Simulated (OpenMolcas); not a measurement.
# One shape, several levels: GeH4 (germane)

Aim: a comparison of 6 runs (B3LYP/6-31G*, B2PLYP/def2-TZVP, BLYP/def2-TZVP, M06-L/def2-TZVP, PBE0/def2-TZVP, MP2/def2-TZVP) of GeH4 (germane). 

Program for the calculation: OpenMolcas 26.06.

1 further run of the same task is left out (set aside as unsound or not needed).

## Step 1: The molecule

The species is GeH4 (5 atoms), meant as a singlet with charge 0. As SMILES, `[GeH4]`. Geometry: relaxed at PBE0-D4/def2-TZVP.

Bond lengths: Ge1–H2 1.534 Å, Ge1–H3 1.534 Å, Ge1–H4 1.534 Å, Ge1–H5 1.534 Å. Angles: H2–Ge1–H3 109.5°, H2–Ge1–H4 109.5°, H2–Ge1–H5 109.5°, H3–Ge1–H4 109.5°, H3–Ge1–H5 109.5°, H4–Ge1–H5 109.5°.

## Step 2: Energy and forces at B3LYP/6-31G(d) (Cartesian functions) (run 1)

Contents of calc.input:

```
&GATEWAY
  BASLIB
  $CurrDir
  COORD
  5
  angstrom
  Ge       0.000100       0.000100       0.000000
  H        1.148100      -0.756300       0.680600
  H       -1.238800      -0.030000       0.904200
  H       -0.329200      -0.669100      -1.340600
  H        0.419800       1.455400      -0.244100
  BASIS
  6-31Gs
  GROUP
  NoSym

&SEWARD
  GRIDINPUT
  Grid=UltraFine
  End of Grid

&SCF
  KSDFT
  B3LYP
  THRESHOLDS
  1e-10 1e-07 1e-07 1e-05
  PRORBITALS
  1 1

&ALASKA
```

The basis set 6-31G* is read from a file made from the Basis Set Exchange's data (not shown).

Launch:

```sh
$ export MOLCAS_MEM=1860
$ pymolcas calc.input > calc.log
```

The program printed:

```text
--- Start Module: gateway ---
[...]
--- Stop Module: gateway /rc=_RC_ALL_IS_WELL_ ---
[...]
      Basis functions           43
[...]
--- Start Module: scf ---
[...]
       Convergence after  11 Iterations
[...]
::    Total KS-DFT energy                           -2079.1532150574
[...]
      Total spin, S                                     0.0000000000
[...]
      Total electronic charge=   36.000000
      Total            charge=   -0.000000
[...]
      Dipole Moment (debye):
      Origin of the operator (angstrom)=    0.0001    0.0001    0.0000
                   X=  4.2484E-04               Y=  2.7300E-04               Z= -3.7154E-05           Total=  5.0636E-04
      Quadrupole Moment (debye*angstrom):
[...]
--- Stop Module: scf /rc=_RC_ALL_IS_WELL_ ---
[...]
--- Start Module: alaska ---
[...]
 *              Molecular gradients               *
 **************************************************
  Irreducible representation: a
 ------------------------------------------------------------------------------------------
                              X                       Y                       Z
 ------------------------------------------------------------------------------------------
  GE1               5.03868170171652E-06   -7.40820121219402E-06    3.12723150569798E-06
  H2               -1.96787145465738E-03    1.28142907235285E-03   -1.16327698384522E-03
  H3                2.12064819374724E-03    4.75622792817931E-05   -1.54344137622520E-03
  H4                5.59112903529613E-04    1.13221583881984E-03    2.28864260188022E-03
  H5               -7.16928324318689E-04   -2.45379898924192E-03    4.14948526677117E-04
 ------------------------------------------------------------------------------------------
--- Stop Module: alaska /rc=_RC_ALL_IS_WELL_ ---
[...]
```

Wall time 7.8 s (1 thread of Arm Neoverse V2, shared host); peak memory 0.37 GiB.

## Step 3: The energy at B2PLYP/def2-TZVP (run 2)

Contents of struct.xyz:

```xyz
5

Ge     0.000100     0.000100     0.000000
H      1.148100    -0.756300     0.680600
H     -1.238800    -0.030000     0.904200
H     -0.329200    -0.669100    -1.340600
H      0.419800     1.455400    -0.244100
```

Contents of job.inp:

```
* GeH4 Kohn-Sham DFT
>>> EXPORT MOLCAS_PRINT=2

&GATEWAY
  BasLib
  $CurrDir
  Coord
  struct.xyz
  Basis
  def2-TZVP
  Group
  NoSym

&SEWARD
  GridInput
  Grid=UltraFine
  End of Grid

&SCF
  KSDFT
  B2PLYP_SCF
  Thresholds
  1e-10 1e-07 1e-07 1e-05
  PrOrbitals
  1 1

&MBPT2
  Frozen
  9
```

The basis set def2-TZVP is read from a file made from the Basis Set Exchange's data (not shown).

Launch:

```sh
$ export MOLCAS_MEM=1860
$ pymolcas job.inp > job.log
```

The program printed:

```text
--- Start Module: gateway ---
[...]
--- Stop Module: gateway /rc=_RC_ALL_IS_WELL_ ---
[...]
      Basis functions           72
[...]
--- Start Module: scf ---
[...]
       Convergence after  11 Iterations
[...]
::    Total KS-DFT energy                           -2078.9195448911
[...]
      Total spin, S                                     0.0000000000
[...]
      Total electronic charge=   36.000000
      Total            charge=   -0.000000
[...]
      Dipole Moment (debye):
      Origin of the operator (angstrom)=    0.0001    0.0001    0.0000
                   X=  5.0475E-04               Y=  3.4940E-04               Z= -6.2196E-05           Total=  6.1703E-04
      Quadrupole Moment (debye*angstrom):
[...]
--- Stop Module: scf /rc=_RC_ALL_IS_WELL_ ---
[...]
--- Start Module: mbpt2 ---
[...]
 ###    WARNING: MP2 implementation intended for RHF references only         ###
 ###############################################################################
MBPT2 WARNING: Reference function according to RunFile:KS-DFT
I'll assume you know what you're doing and continue
WARNING!
Default frozen orbitals as non valence orbitals is overwritten by user input.
Default values:  14
[...]
       Reference weight ( Cref**2 )         =        0.89735
::    Total MBPT2 energy                            -2079.2439837660
[...]
      Total MBPT2 calculations                           0.12      0.13
--- Stop Module: mbpt2 /rc=_RC_ALL_IS_WELL_ ---
[...]
```

Run time: 11 s. Hardware: 1 thread of Arm Neoverse V2, shared host; peak memory 0.42 GiB.

Runs 3 to 5 aren't shown in full; the table further down has their settings and results.

## Step 4: The energy at MP2/def2-TZVP (run 6)

Contents of input.xyz:

```xyz
5

Ge     0.000100     0.000100     0.000000
H      1.148100    -0.756300     0.680600
H     -1.238800    -0.030000     0.904200
H     -0.329200    -0.669100    -1.340600
H      0.419800     1.455400    -0.244100
```

Contents of run.inp:

```
>>> EXPORT MOLCAS_PRINT=2
&gateway
baslib = $CurrDir
coord = input.xyz
basis = def2-TZVP
group = NoSym
&seward
&scf
thresholds = 1e-10 1e-07 1e-07 1e-05
prorbitals = 1 2
&mbpt2
frozen = 9
```

The basis set def2-TZVP is read from a file made from the Basis Set Exchange's data (not shown).

Launch:

```sh
$ export MOLCAS_MEM=1860
$ pymolcas run.inp > run.log
```

The program printed:

```text
--- Start Module: gateway ---
[...]
--- Stop Module: gateway /rc=_RC_ALL_IS_WELL_ ---
[...]
      Basis functions           72
[...]
--- Start Module: scf ---
[...]
       Convergence after  11 Iterations
[...]
::    Total SCF energy                              -2077.6782011631
[...]
      Total spin, S                                     0.0000000000
[...]
      Total electronic charge=   36.000000
      Total            charge=   -0.000000
[...]
      Dipole Moment (debye):
      Origin of the operator (angstrom)=    0.0001    0.0001    0.0000
                   X=  5.6874E-04               Y=  3.9596E-04               Z= -7.1716E-05           Total=  6.9670E-04
      Quadrupole Moment (debye*angstrom):
[...]
--- Stop Module: scf /rc=_RC_ALL_IS_WELL_ ---
[...]
--- Start Module: mbpt2 ---
[...]
WARNING!
Default frozen orbitals as non valence orbitals is overwritten by user input.
Default values:  14
[...]
       Reference weight ( Cref**2 )         =        0.93081
::    Total MBPT2 energy                            -2077.9437745652
[...]
      Total MBPT2 calculations                           0.11      0.13
--- Stop Module: mbpt2 /rc=_RC_ALL_IS_WELL_ ---
[...]
```

It took 3.6 s on 1 thread of Arm Neoverse V2, shared host; peak memory 0.42 GiB.

## Step 5: The series

| run | level | Cartesian functions | task | energy (Eh) | dipole moment (D) of the reference | HOMO energy (eV) | LUMO energy (eV) | wall time |
| --- | --- | --- | --- | --- | --- | --- | --- | --- |
| 1 | B3LYP/6-31G* (Cartesian functions) | yes | gradient | -2079.153215 | 0.00 | -9.38 | 1.42 | 7.8 s |
| 2 | B2PLYP/def2-TZVP | no | energy | -2079.007143 | 0.00 | -10.86 | 2.11 | 11 s |
| 3 | BLYP/def2-TZVP | no | gradient | -2079.430957 | 0.00 | -8.25 | 0.14 | 14 s |
| 4 | M06-L/def2-TZVP | no | gradient | -2079.336993 | 0.00 | -8.61 | 1.07 | 18 s |
| 5 | PBE0/def2-TZVP | no | gradient | -2079.118420 | 0.00 | -9.66 | 1.08 | 14 s |
| 6 | MP2/def2-TZVP | no | energy | -2077.943775 | 0.00 | -12.88 | 4.09 | 3.6 s |

## Step 6: Results

| quantity | value |
| --- | --- |
| run 6: total energy | -2077.94377 Eh |
| run 6: dipole moment (mean-field density) | 0.00 D |
| run 6: HOMO energy (Hartree–Fock orbitals) | -12.88 eV |
| run 6: LUMO energy (Hartree–Fock orbitals) | 4.09 eV |
| run 6: HOMO–LUMO gap (Hartree–Fock orbitals) | 16.97 eV |
| run 6: correlation energy (9 core orbitals frozen) | -265.6 mEh |

Over runs 1, 2, 3, 4, 5 the HOMO–LUMO gap runs from 8.39 eV (BLYP/def2-TZVP) to 12.97 eV (B2PLYP/def2-TZVP). A double hybrid's value is that of its SCF part. For B2PLYP the log adds the whole second-order term; the table takes 0.27 of it, as the functional is defined. Totals of different functionals can't be ranked against each other. All runs together took 67 s, the longest 18 s.
